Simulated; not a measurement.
# CH5NSSi: molecular dynamics

The plan is to follow the molecule's vibrations and see whether its bonds hold. The start is relaxed first. Runs: 40 steps of 3 fs under a Langevin thermostat at 50 K; 100 steps of 1 fs under a Langevin thermostat at 300 K; 100 steps of 1 fs at constant energy, with velocities drawn for 300 K. SMILES of the start: [SiH3]NC=S.

All numbers below are computed with an electronic-structure code (RKS B3LYP-D4/STO-3G).

## (1) The system as given

Bond lengths: Si1–N2 1.768 Å, N2–C3 1.330 Å, C3–S4 1.629 Å, Si1–H5 1.455 Å, Si1–H6 1.455 Å, Si1–H7 1.465 Å, N2–H8 1.009 Å, C3–H9 1.086 Å. Angles: Si1–N2–C3 118.9°, Si1–N2–H8 123.2°, C3–N2–H8 117.9°, N2–Si1–H5 108.6°, N2–Si1–H6 108.6°, N2–Si1–H7 99.5°, H5–Si1–H6 114.9°, H5–Si1–H7 112.0°, H6–Si1–H7 112.0°, N2–C3–S4 121.0°, N2–C3–H9 118.2°, S4–C3–H9 120.8°.

As a file:

```xyz
9

Si   -0.6450    1.0501    0.0790
N     0.6948   -0.0895    0.2553
C     0.5513   -1.3280   -0.2080
S    -0.8324   -1.7998   -0.9271
H    -0.8932    1.2571   -1.3400
H    -1.7840    0.5470    0.8324
H    -0.0457    2.2285    0.7102
H     1.5721    0.1529    0.6913
H     1.3820   -2.0183   -0.0931
```

## (2) Preparing the start

File input.yaml:

```yaml
crystal:
  periodic: [false, false, false]
  atoms:
    - { symbol: Si, position_ang: [-0.64495, 1.05007, 0.079] }
    - { symbol: "N", position_ang: [0.69485, -0.08954, 0.25528] }
    - { symbol: C, position_ang: [0.55133, -1.32799, -0.20796] }
    - { symbol: S, position_ang: [-0.83237, -1.79982, -0.92709] }
    - { symbol: H, position_ang: [-0.89319, 1.25714, -1.34002] }
    - { symbol: H, position_ang: [-1.78404, 0.54703, 0.83239] }
    - { symbol: H, position_ang: [-0.04572, 2.22852, 0.71021] }
    - { symbol: H, position_ang: [1.57212, 0.15292, 0.69128] }
    - { symbol: H, position_ang: [1.38197, -2.01833, -0.09309] }
basis:
  gaussian: { orbitals: STO-3G }
hamiltonian:
  xc: b3lyp
  dispersion: d4
relax:
  f_tol: 0.02
  max_steps: 40
```

Command:

```bash
$ dft run input.yaml --threads 1 --pin off --max-ram 2048MiB --backend cpu --events-out ev --progress --plain --runs-dir out
```

The log of the run, cut to the lines that bear on the results:

```text
Warning: RAYON_NUM_THREADS=1 ignored (pool sized by the plan → 1); use --threads N
[...]
Functional definition: B3LYP
[...]
449 factors; integrals over basis functions are off by at most 9.6e-6 eV
[...]
mean field -21077.04801017 eV, -774.5672278374 hartree, gradient 2.1e-5 eV, S^2 0.000000; 0 other end points of the search recorded, 0 dependent functions left out
[...]
reference -21077.04818527 eV, -774.5672342723 hartree; 24, 24 occupied and 9, 9 virtual orbitals, 449 factors
relax step   1: F+E_penalty+E_count = -21077.40416061 eV  Δ(F+E_penalty+E_count) = +0.000e0 eV  max|allowed force component| = 3.379e0 eV/Å  Δτ_max = 0.0000 Å  (22 SCF iters, accepted)
[...]
relax step   6: F+E_penalty+E_count = -21077.68416037 eV  Δ(F+E_penalty+E_count) = -2.939e-3 eV  max|allowed force component| = 4.329e-2 eV/Å  Δτ_max = 0.0195 Å  (27 SCF iters, accepted)
[...]
relax step   7: F+E_penalty+E_count = -21077.68421500 eV  Δ(F+E_penalty+E_count) = -5.463e-5 eV  max|allowed force component| = 1.107e-2 eV/Å  Δτ_max = 0.0040 Å  (20 SCF iters, accepted)
449 factors; integrals over basis functions are off by at most 1.1e-5 eV
[...]
mean field -21077.33715939 eV, -774.5778538753 hartree, gradient 2.5e-5 eV, S^2 0.000000; 1 other end points of the search recorded, 0 dependent functions left out
[...]
reference -21077.33733558 eV, -774.5778603502 hartree; 24, 24 occupied and 9, 9 virtual orbitals, 449 factors
Total energy: -21077.68439119 eV, -774.5906144086 hartree
Atom 0 at    -0.616268     1.082377     0.101131 Å, force    -0.002010    -0.000007    -0.000651 eV/Å
Atom 1 at     0.690132    -0.103743     0.248426 Å, force     0.005774    -0.002277     0.001175 eV/Å
Atom 2 at     0.532025    -1.413057    -0.243437 Å, force    -0.011069    -0.006782    -0.006736 eV/Å
Atom 3 at    -0.827844    -1.931702    -0.968984 Å, force     0.008527     0.003407     0.004579 eV/Å
Atom 4 at    -0.934408     1.329942    -1.287151 Å, force     0.000961     0.000261     0.000088 eV/Å
Atom 5 at    -1.794671     0.642901     0.813876 Å, force     0.000404     0.000477     0.000926 eV/Å
Atom 6 at    -0.097492     2.286490     0.707232 Å, force     0.000044     0.000395     0.000016 eV/Å
Atom 7 at     1.602691     0.127550     0.696701 Å, force    -0.002464     0.004113     0.000736 eV/Å
Atom 8 at     1.445835    -2.020758    -0.067794 Å, force    -0.000168     0.000413    -0.000132 eV/Å
Dipole moment:     0.299217     0.400035     0.252788 e Å
```

Run time: 20 s. Hardware: 1 thread of Arm Neoverse V1, shared host; peak memory 0.14 GiB.

Relaxation path:

```
step  energy from step 1 (eV)  largest force component (eV/Å)
   1                   0.0000                          3.3791
   2                  -0.2443                          1.2238
   3                  -0.2740                          0.3104
   4                  -0.2771                          0.2643
  5x                  -0.2702                          0.3701
   6                  -0.2800                          0.0433
   7                  -0.2801                          0.0111
```

Step 1 is the start. 1 step was tried and not accepted (5; marked x where the table lists them).

After: Bond lengths: Si1–N2 1.771 Å, N2–C3 1.408 Å, C3–S4 1.626 Å, Si1–H5 1.446 Å, Si1–H6 1.446 Å, Si1–H7 1.444 Å, N2–H8 1.043 Å, C3–H9 1.111 Å. Angles: Si1–N2–C3 120.7°, Si1–N2–H8 122.2°, C3–N2–H8 117.1°, N2–Si1–H5 110.9°, N2–Si1–H6 110.9°, N2–Si1–H7 105.0°, H5–Si1–H6 110.3°, H5–Si1–H7 109.8°, H6–Si1–H7 109.8°, N2–C3–S4 123.1°, N2–C3–H9 111.2°, S4–C3–H9 125.7°.

## (3) Run 1

40 steps of 3 fs under a Langevin thermostat at 50 K, from the relaxed start.

File input.yaml:

```yaml
crystal:
  periodic: [false, false, false]
  atoms:
    - { symbol: Si, position_ang: [-0.616268, 1.082377, 0.101131] }
    - { symbol: "N", position_ang: [0.690132, -0.103743, 0.248426] }
    - { symbol: C, position_ang: [0.532025, -1.413057, -0.243437] }
    - { symbol: S, position_ang: [-0.827844, -1.931702, -0.968984] }
    - { symbol: H, position_ang: [-0.934408, 1.329942, -1.287151] }
    - { symbol: H, position_ang: [-1.794671, 0.642901, 0.813876] }
    - { symbol: H, position_ang: [-0.097492, 2.28649, 0.707232] }
    - { symbol: H, position_ang: [1.602691, 0.12755, 0.696701] }
    - { symbol: H, position_ang: [1.445835, -2.020758, -0.067794] }
basis:
  gaussian: { orbitals: STO-3G }
hamiltonian:
  xc: b3lyp
  dispersion: d4
md:
  timestep: 3.0
  n_steps: 40
  ensemble: nvt_langevin
  temperature: 50.0
  initial_velocities: maxwell_boltzmann
  seed: 430050
  friction: 0.001
```

Command:

```bash
$ dft run input.yaml --threads 1 --pin off --max-ram 2048MiB --backend cpu --events-out ev --progress --plain --runs-dir out
```

The log of the run, cut to the lines that bear on the results:

```text
Warning: RAYON_NUM_THREADS=1 ignored (pool sized by the plan → 1); use --threads N
[...]
[... 1 set-up line as earlier in the session ...]
[...]
449 factors; integrals over basis functions are off by at most 1.0e-5 eV
[...]
mean field -21077.33715569 eV, -774.5778537393 hartree, gradient 3.0e-5 eV, S^2 0.000000; 0 other end points of the search recorded, 0 dependent functions left out
[...]
reference -21077.33733193 eV, -774.5778602160 hartree; 24, 24 occupied and 9, 9 virtual orbitals, 449 factors
md step     0: t =     0.00 fs  T =    44.4 K  F+E_penalty+E_count = -21077.68421128 eV  E_kin = 0.051704 eV  (22 SCF iters)
[...]
md step    10: t =    30.00 fs  T =    68.0 K  F+E_penalty+E_count = -21077.58105925 eV  E_kin = 0.079125 eV  (25 SCF iters, 5 dispersion substeps)
[...]
md step    20: t =    60.00 fs  T = 184922.9 K  F+E_penalty+E_count = -21064.15258713 eV  E_kin = 215.128225 eV  (39 SCF iters, 119 dispersion substeps)
[...]
Total energy: -21058.00169137 eV, -773.8672885315 hartree
Atom 0 at    -1.493249     1.318783    -0.151795 Å, force     0.501211    -3.002133     1.189617 eV/Å
Atom 1 at    -1.874839    -0.086246    -1.733264 Å, force     8.381759     5.332229     6.808371 eV/Å
Atom 2 at    -2.925875    -0.320629    -2.158349 Å, force    -8.052670    -2.349392    -3.685477 eV/Å
Atom 3 at    -1.394827    -3.421951    -1.626897 Å, force    -0.079307     0.286505    -0.023406 eV/Å
Atom 4 at    -0.863191     2.610705    -0.367080 Å, force    -0.526505    -0.047936    -1.080596 eV/Å
Atom 5 at    -2.538517     1.459361     0.960254 Å, force     0.349244    -0.214442    -2.099816 eV/Å
Atom 6 at    -0.451155     0.659837     0.689979 Å, force    -0.573127    -0.004602    -1.107857 eV/Å
Atom 7 at   119.333103    25.378661    70.094377 Å, force    -0.000071    -0.000016    -0.000039 eV/Å
Atom 8 at     4.877631     2.596237     8.373157 Å, force    -0.000532    -0.000213    -0.000797 eV/Å
Dipole moment:    -3.588338    -0.459128    -2.016124 e Å
```

Run time: 98 s. Hardware: 1 thread of Arm Neoverse V1, shared host; peak memory 0.095 GiB.

## (4) What the atoms did

One step in 3; energies are changes from step 0:

```
time (fs)   T (K)  potential energy change (meV/atom)
      0.0      44                                 0.0
      9.0      17                                 4.6
     18.0      29                                 4.8
     27.0      24                                63.1
     36.0      30                                18.0
     45.0     700                               107.6
     54.0  189084                              1231.8
     63.0  181973                              1810.5
     72.0  182630                              2017.6
     81.0  178252                              2148.6
     90.0  177606                              1815.9
     99.0  173455                              1861.9
    108.0  166075                              2487.1
    117.0  164669                              2263.2
    120.0  163926                              2187.0
```

time (fs), T (K) and a bar:
```
      0.0         44 
      6.0         20 
      9.0         17 
     15.0         30 
     21.0         27 
     27.0         24 
     30.0         68 
     36.0         30 
     42.0        166 
     48.0      39318 ######
     51.0     192082 ##############################
     57.0     187249 #############################
     63.0     181973 ############################
     69.0     181307 ############################
     72.0     182630 #############################
     78.0     179106 ############################
     84.0     177630 ############################
     90.0     177606 ############################
     93.0     177531 ############################
     99.0     173455 ###########################
    105.0     167920 ##########################
    111.0     165756 ##########################
    114.0     166265 ##########################
    120.0     163926 ##########################
```

Bonds that form or break, judged by distance (formed within 1.15 times the sum of covalent radii and held on average over 12 fs, broken when stretched by half; pairs already stretched at the start don't count as bonds):

```
time (fs)   bond   event
     51.0  N2–H8  breaks
     57.0  N2–S4   forms
     72.0  C3–H9  breaks
     84.0  N2–S4  breaks
    111.0  C3–S4  breaks
```

On run 1: The temperature runs away to 192082 K: the integration has become unstable, and nothing after that is physical.

## (5) Run 2

100 steps of 1 fs under a Langevin thermostat at 300 K, from the relaxed start.

Edit input.yaml of step 3 so:

```diff
@@ -18,8 +18,8 @@
 md:
-  timestep: 3.0
-  n_steps: 40
+  timestep: 1.0
+  n_steps: 100
   ensemble: nvt_langevin
-  temperature: 50.0
+  temperature: 300.0
   initial_velocities: maxwell_boltzmann
-  seed: 430050
+  seed: 885117
   friction: 0.001
```

Command:

```bash
$ dft run input.yaml --threads 1 --pin off --max-ram 2048MiB --backend cpu --events-out ev --progress --plain --runs-dir out
```

The log of the run, cut to the lines that bear on the results:

```text
Warning: RAYON_NUM_THREADS=1 ignored (pool sized by the plan → 1); use --threads N
[...]
[... 1 set-up line as earlier in the session ...]
[...]
449 factors; integrals over basis functions are off by at most 1.0e-5 eV
[...]
mean field -21077.33715569 eV, -774.5778537393 hartree, gradient 3.0e-5 eV, S^2 0.000000; 0 other end points of the search recorded, 0 dependent functions left out
[...]
reference -21077.33733193 eV, -774.5778602160 hartree; 24, 24 occupied and 9, 9 virtual orbitals, 449 factors
md step     0: t =     0.00 fs  T =   266.7 K  F+E_penalty+E_count = -21077.68421128 eV  E_kin = 0.310224 eV  (22 SCF iters)
[...]
md step    12: t =    12.00 fs  T =   133.6 K  F+E_penalty+E_count = -21077.50336982 eV  E_kin = 0.155433 eV  (28 SCF iters, 3 dispersion substeps)
[...]
md step    24: t =    24.00 fs  T =   157.9 K  F+E_penalty+E_count = -21077.54039442 eV  E_kin = 0.183737 eV  (29 SCF iters, 3 dispersion substeps)
[...]
md step    36: t =    36.00 fs  T =   161.5 K  F+E_penalty+E_count = -21077.53507420 eV  E_kin = 0.187851 eV  (28 SCF iters, 3 dispersion substeps)
[...]
md step    48: t =    48.00 fs  T =   132.1 K  F+E_penalty+E_count = -21077.49120325 eV  E_kin = 0.153634 eV  (28 SCF iters, 3 dispersion substeps)
md step    49: t =    49.00 fs  T =   175.5 K  F+E_penalty+E_count = -21077.54448647 eV  E_kin = 0.204167 eV  (28 SCF iters, 3 dispersion substeps)
```

## (6) The output, continued: dynamics from the start

Output, continued, cut to the lines that bear on the results:

```text
md step    50: t =    50.00 fs  T =   154.3 K  F+E_penalty+E_count = -21077.51928749 eV  E_kin = 0.179553 eV  (23 SCF iters, 3 dispersion substeps)
[...]
md step    62: t =    62.00 fs  T =   249.8 K  F+E_penalty+E_count = -21077.62150721 eV  E_kin = 0.290589 eV  (27 SCF iters, 3 dispersion substeps)
[...]
md step    74: t =    74.00 fs  T =   159.6 K  F+E_penalty+E_count = -21077.52107296 eV  E_kin = 0.185622 eV  (29 SCF iters, 3 dispersion substeps)
[...]
md step    86: t =    86.00 fs  T =   155.3 K  F+E_penalty+E_count = -21077.47471151 eV  E_kin = 0.180640 eV  (27 SCF iters, 3 dispersion substeps)
[...]
md step    98: t =    98.00 fs  T =   166.7 K  F+E_penalty+E_count = -21077.47584493 eV  E_kin = 0.193931 eV  (27 SCF iters, 3 dispersion substeps)
[...]
Total energy: -21077.49030552 eV, -774.5834818917 hartree
Atom 0 at    -0.812115     1.063977     0.066575 Å, force     0.009681     0.702081    -0.900235 eV/Å
Atom 1 at     0.643561     0.103340     0.247568 Å, force     2.024363    -0.392423     1.313965 eV/Å
Atom 2 at     0.656573    -1.277628    -0.063404 Å, force    -0.440374     0.088240    -0.599724 eV/Å
Atom 3 at    -0.616774    -2.035838    -0.781519 Å, force     0.692351     0.443448     0.523726 eV/Å
Atom 4 at    -0.942900     1.348927    -1.361943 Å, force    -0.453158    -0.323260     0.356123 eV/Å
Atom 5 at    -2.015777     0.519715     0.698952 Å, force     0.428532     0.156597    -0.186608 eV/Å
Atom 6 at    -0.372357     2.318012     0.616971 Å, force    -0.314333     0.164325     0.415451 eV/Å
Atom 7 at     1.537786     0.492538     0.748418 Å, force    -1.816217    -0.722043    -0.959189 eV/Å
Atom 8 at     1.651406    -1.721792     0.162689 Å, force    -0.130845    -0.116964     0.036492 eV/Å
Dipole moment:     0.179338     0.412820     0.289242 e Å
```

It took 3.2 min on 1 thread of Arm Neoverse V1, shared host; peak memory 0.091 GiB.

## (7) What the atoms did

The trajectory, every 6 steps (energies from step 0):

```
time (fs)  T (K)  potential energy change (meV/atom)
      0.0    267                                 0.0
      6.0    147                                17.9
     12.0    134                                20.1
     18.0    214                                 7.5
     24.0    158                                16.0
     30.0    150                                16.5
     36.0    161                                16.6
     42.0    164                                17.2
     48.0    132                                21.4
     54.0    121                                23.1
     60.0    169                                19.3
     66.0    179                                18.5
     72.0    120                                24.9
     78.0    146                                22.3
     84.0    181                                19.0
     90.0    193                                18.1
     96.0    163                                23.4
    100.0    191                                21.6
```

time (fs), T (K) and a bar:
```
      0.0        267 ##############################
      4.0        164 #############
      9.0         89 
     13.0        175 ###############
     17.0        180 ###############
     22.0        139 #########
     26.0        171 ##############
     30.0        150 ###########
     35.0        131 #######
     39.0        156 ###########
     43.0        200 ###################
     48.0        132 #######
     52.0         88 
     57.0        187 #################
     61.0        225 #######################
     65.0        152 ###########
     70.0        162 #############
     74.0        160 ############
     78.0        146 ##########
     83.0        165 #############
     87.0        183 ################
     91.0        186 ################
     96.0        163 #############
    100.0        191 #################
```

## (8) Positions and forces

Positions (Å) and forces (eV/Å):

```xyz
9
time_fs=12.0 T=134 dE=0.1808
Si   -0.631    1.073    0.108   -0.721    0.762   -0.827
N     0.651   -0.087    0.228    2.897    0.280    1.861
C     0.548   -1.401   -0.241   -0.844    0.314   -0.118
S    -0.802   -1.941   -0.955   -0.237   -0.343   -0.200
H    -0.844    1.144   -1.321   -0.472    0.266    0.052
H    -1.859    0.704    0.816    0.438    0.140   -0.107
H    -0.072    2.348    0.546   -0.223   -0.394    0.147
H     1.578    0.180    0.732   -1.572   -0.575   -0.876
H     1.455   -1.971   -0.043    0.735   -0.450    0.067
9
time_fs=25.0 T=165 dE=0.1377
Si   -0.668    1.090    0.079    0.096   -0.644    1.007
N     0.694   -0.077    0.285   -3.007   -0.591   -1.691
C     0.560   -1.390   -0.230    0.025    0.160    0.031
S    -0.787   -1.959   -0.945    0.043    0.201    0.086
H    -1.171    1.223   -1.264    0.316    0.024   -0.222
H    -1.798    0.771    0.937    0.198   -0.254   -0.172
H    -0.152    2.310    0.625    0.237    0.368   -0.221
H     1.554    0.147    0.743    2.024    0.667    1.054
H     1.493   -1.979   -0.099    0.070    0.069    0.127
9
time_fs=38.0 T=148 dE=0.1689
Si   -0.689    1.093    0.080    0.307   -0.746   -0.106
N     0.663   -0.052    0.294    1.818    0.814    0.375
C     0.579   -1.370   -0.204    0.384   -0.447    0.080
S    -0.768   -1.967   -0.929    0.649    0.275    0.353
H    -1.125    1.244   -1.285   -0.106   -0.265   -0.127
H    -1.717    0.590    0.955   -0.362    0.335    0.006
H    -0.154    2.362    0.439    0.105    0.462    0.511
H     1.627    0.290    0.697   -1.904   -0.832   -0.868
H     1.551   -1.933   -0.007   -0.889    0.403   -0.224
9
time_fs=50.0 T=154 dE=0.1649
Si   -0.689    1.077    0.091   -1.319    0.482   -0.300
N     0.632   -0.021    0.262   -0.550   -0.829    0.000
C     0.562   -1.344   -0.188    0.613   -0.057    0.281
S    -0.730   -1.962   -0.903   -1.042   -0.694   -0.490
H    -1.093    1.021   -1.297   -0.011    0.411    0.017
H    -1.856    0.773    0.901    0.258   -0.246   -0.014
H    -0.214    2.357    0.542    0.190    0.207   -0.193
H     1.551    0.273    0.539    1.749    0.743    0.800
H     1.504   -1.885    0.037    0.114   -0.017   -0.102
9
time_fs=62.0 T=250 dE=0.0627
Si   -0.731    1.086    0.087    0.179    0.105   -0.274
N     0.682    0.005    0.273   -0.553    0.083    0.045
C     0.600   -1.337   -0.162   -0.784    0.576   -0.390
S    -0.715   -1.984   -0.888    0.265    0.280    0.350
H    -1.115    1.188   -1.315   -0.018   -0.161    0.295
H    -1.879    0.734    0.927    0.450   -0.020   -0.254
H    -0.204    2.377    0.467   -0.109   -0.016    0.175
H     1.583    0.351    0.690   -0.309   -0.291   -0.154
H     1.540   -1.853    0.004    0.878   -0.554    0.207
9
time_fs=75.0 T=209 dE=0.1016
Si   -0.755    1.103    0.069    0.231   -1.016    0.591
N     0.683    0.035    0.280    0.204   -0.253   -0.309
C     0.641   -1.323   -0.152   -0.896    0.165   -0.055
S    -0.690   -2.001   -0.858    0.966    0.547    0.400
H    -1.222    1.233   -1.299    0.217   -0.088    0.116
H    -1.775    0.498    0.916   -0.055    0.364   -0.265
H    -0.360    2.384    0.591    0.048    0.138    0.025
H     1.530    0.314    0.852   -0.569   -0.042   -0.482
H     1.591   -1.864    0.077   -0.147    0.186   -0.021
9
time_fs=88.0 T=231 dE=0.1089
Si   -0.763    1.083    0.071   -1.203   -0.365   -0.494
N     0.637    0.050    0.238    0.083    0.784    0.278
C     0.615   -1.289   -0.133    1.715   -0.695    0.891
S    -0.635   -2.007   -0.813   -1.210   -0.790   -0.837
H    -1.119    1.180   -1.332    0.163    0.262    0.120
H    -1.914    0.525    0.746    0.076   -0.066    0.100
H    -0.480    2.342    0.684    0.331    0.380    0.001
H     1.437    0.363    0.804    0.656    0.133    0.286
H     1.582   -1.796    0.177   -0.611    0.358   -0.344
9
time_fs=100.0 T=191 dE=0.1941
Si   -0.812    1.064    0.067    0.010    0.702   -0.900
N     0.644    0.103    0.248    2.024   -0.392    1.314
C     0.657   -1.278   -0.063   -0.440    0.088   -0.600
S    -0.617   -2.036   -0.781    0.692    0.443    0.524
H    -0.943    1.349   -1.362   -0.453   -0.323    0.356
H    -2.016    0.520    0.699    0.428    0.157   -0.187
H    -0.372    2.318    0.617   -0.314    0.164    0.415
H     1.538    0.492    0.748   -1.816   -0.722   -0.959
H     1.651   -1.722    0.163   -0.131   -0.117    0.036
```

On run 2: Against a set 300 K the second half averages 174 K with a spread of 37 K; 19 meV/atom has gone into potential energy, and a thermostat that acts over some 1000 fs has not made it up in 100 fs. The bonding pattern survives the run.

[end of part 1 of 2]
